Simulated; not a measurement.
What does this script print? It uses the Python package of the program (0.2.0).

`energy_ch3fmoo3.py`:
```python
"""Electronic structure of the CH3FMoO3 molecule."""

from pathlib import Path

import dft as az
import numpy as np

geometry = (
    az.Crystal.molecule()
    .atom("C", (0.2511, -1.1245, 0.9153))
    .atom("O", (1.0634, -0.4906, -0.0172))
    .atom("Mo", (-0.0789, 0.9607, -0.9306))
    .atom("O", (-1.1572, 0.201, -2.0629))
    .atom("O", (1.0523, 2.0649, -1.8617))
    .atom("F", (-1.0334, 2.0181, 0.4559))
    .atom("H", (0.7247, -1.958, 1.3655))
    .atom("H", (-0.6849, -1.3878, 0.3801))
    .atom("H", (-0.0487, -0.3301, 1.7386))
)

calculation = (
    geometry.calculation()
    .basis(gaussian="def2-SVP")
    .functional("r2SCAN")
    .forces()
    .orbitals()
)
outcome = calculation.run(threads=1, backend="cpu", runs_dir="ch3fmoo3_runs")
report = outcome.report

for key in ("converged", "free_energy_ev", "reference_energy_ev", "n_frozen", "n_occupied", "n_virtual"):
    print(f"{key:22s} {report[key]}")

field = report["mean_field"]
print("<S^2> =", round(abs(field["state"]["spin_squared"]), 4), " all-electron relativity setting:", field["relativity"])
print("passes:", field["passes"])
if "symmetry" in field:
    print("occupied orbitals by irrep:", field["symmetry"]["occupied"])

symbols = [site.symbol for site in geometry.cartesian_sites]
forces = np.array(report["forces_ev_ang"])
print("largest force", round(float(np.linalg.norm(forces, axis=1).max()), 4), "eV/A, rms", round(float(np.sqrt((forces ** 2).mean())), 4))

charges = report["charge_distribution"]
print("dipole moment", round(4.803205 * float(np.linalg.norm(charges["dipole_moment_e_ang"])), 3), "D")
print("Mulliken:", [(s, round(q, 3)) for s, q in zip(symbols, charges["mulliken_charges_e"])])

lines = Path(report["orbitals_path"]).read_text().splitlines()
field_of = lambda key: [line.split("=")[1].strip() for line in lines if line.startswith(key)]
orbitals = [(27.211386 * float(e), s, float(n)) for e, s, n in zip(field_of("Ene="), field_of("Spin="), field_of("Occup="))]
homo = max(e for e, _, n in orbitals if n > 0.5)
lumo = min(e for e, _, n in orbitals if n < 0.5)
for e, spin, n in sorted(orbitals):
    if homo - 10 < e < lumo + 5:
        print(f"{spin:6s} {e:10.3f} eV  occupation {n:.0f}")
```

```console
$ python energy_ch3fmoo3.py
converged              True
free_energy_ev         -11791.434336139311
reference_energy_ev    -11791.434336139311
n_frozen               0
n_occupied             [28, 28]
n_virtual              [88, 88]
<S^2> = 0.0  all-electron relativity setting: none
passes: {'evaluations': 22, 'products': 14}
occupied orbitals by irrep: [{'A': 28}, {'A': 28}]
largest force 6.1249 eV/A, rms 1.9875
dipole moment 3.262 D
Mulliken: [('C', 0.108), ('O', -0.487), ('Mo', 1.195), ('O', -0.337), ('O', -0.356), ('F', -0.352), ('H', 0.076), ('H', 0.074), ('H', 0.079)]
Alpha     -13.173 eV  occupation 2
Alpha     -12.389 eV  occupation 2
Alpha     -12.342 eV  occupation 2
Alpha     -12.104 eV  occupation 2
Alpha     -11.463 eV  occupation 2
Alpha     -10.997 eV  occupation 2
Alpha     -10.947 eV  occupation 2
Alpha     -10.667 eV  occupation 2
Alpha      -9.914 eV  occupation 2
Alpha      -9.714 eV  occupation 2
Alpha      -9.404 eV  occupation 2
Alpha      -8.451 eV  occupation 2
Alpha      -8.375 eV  occupation 2
Alpha      -7.772 eV  occupation 2
Alpha      -4.959 eV  occupation 0
Alpha      -4.504 eV  occupation 0
Alpha      -3.609 eV  occupation 0
Alpha      -2.866 eV  occupation 0
Alpha      -2.292 eV  occupation 0
Alpha      -0.390 eV  occupation 0
```

Reading the output:
- These settings explore the input space; basis and method may be short of convergence.
- The geometry is a force-field or estimated start, not a minimum of this method, and the basis set is short of its limit.
- def2 sets replace the cores of elements past krypton by effective core potentials.
- Alpha marks a spatial orbital of a restricted run, filled by both spins.
- Levels such as HOMO and LUMO are orbital energies: with these approximate functionals they aren't the ionisation energy and electron affinity, and their gap isn't the fundamental gap.
- It ran for 10 s on 1 thread of Arm Neoverse V1, on a shared host, peak memory 0.25 GiB.

(Lines on the test bed's own set-up are left out of the output.)
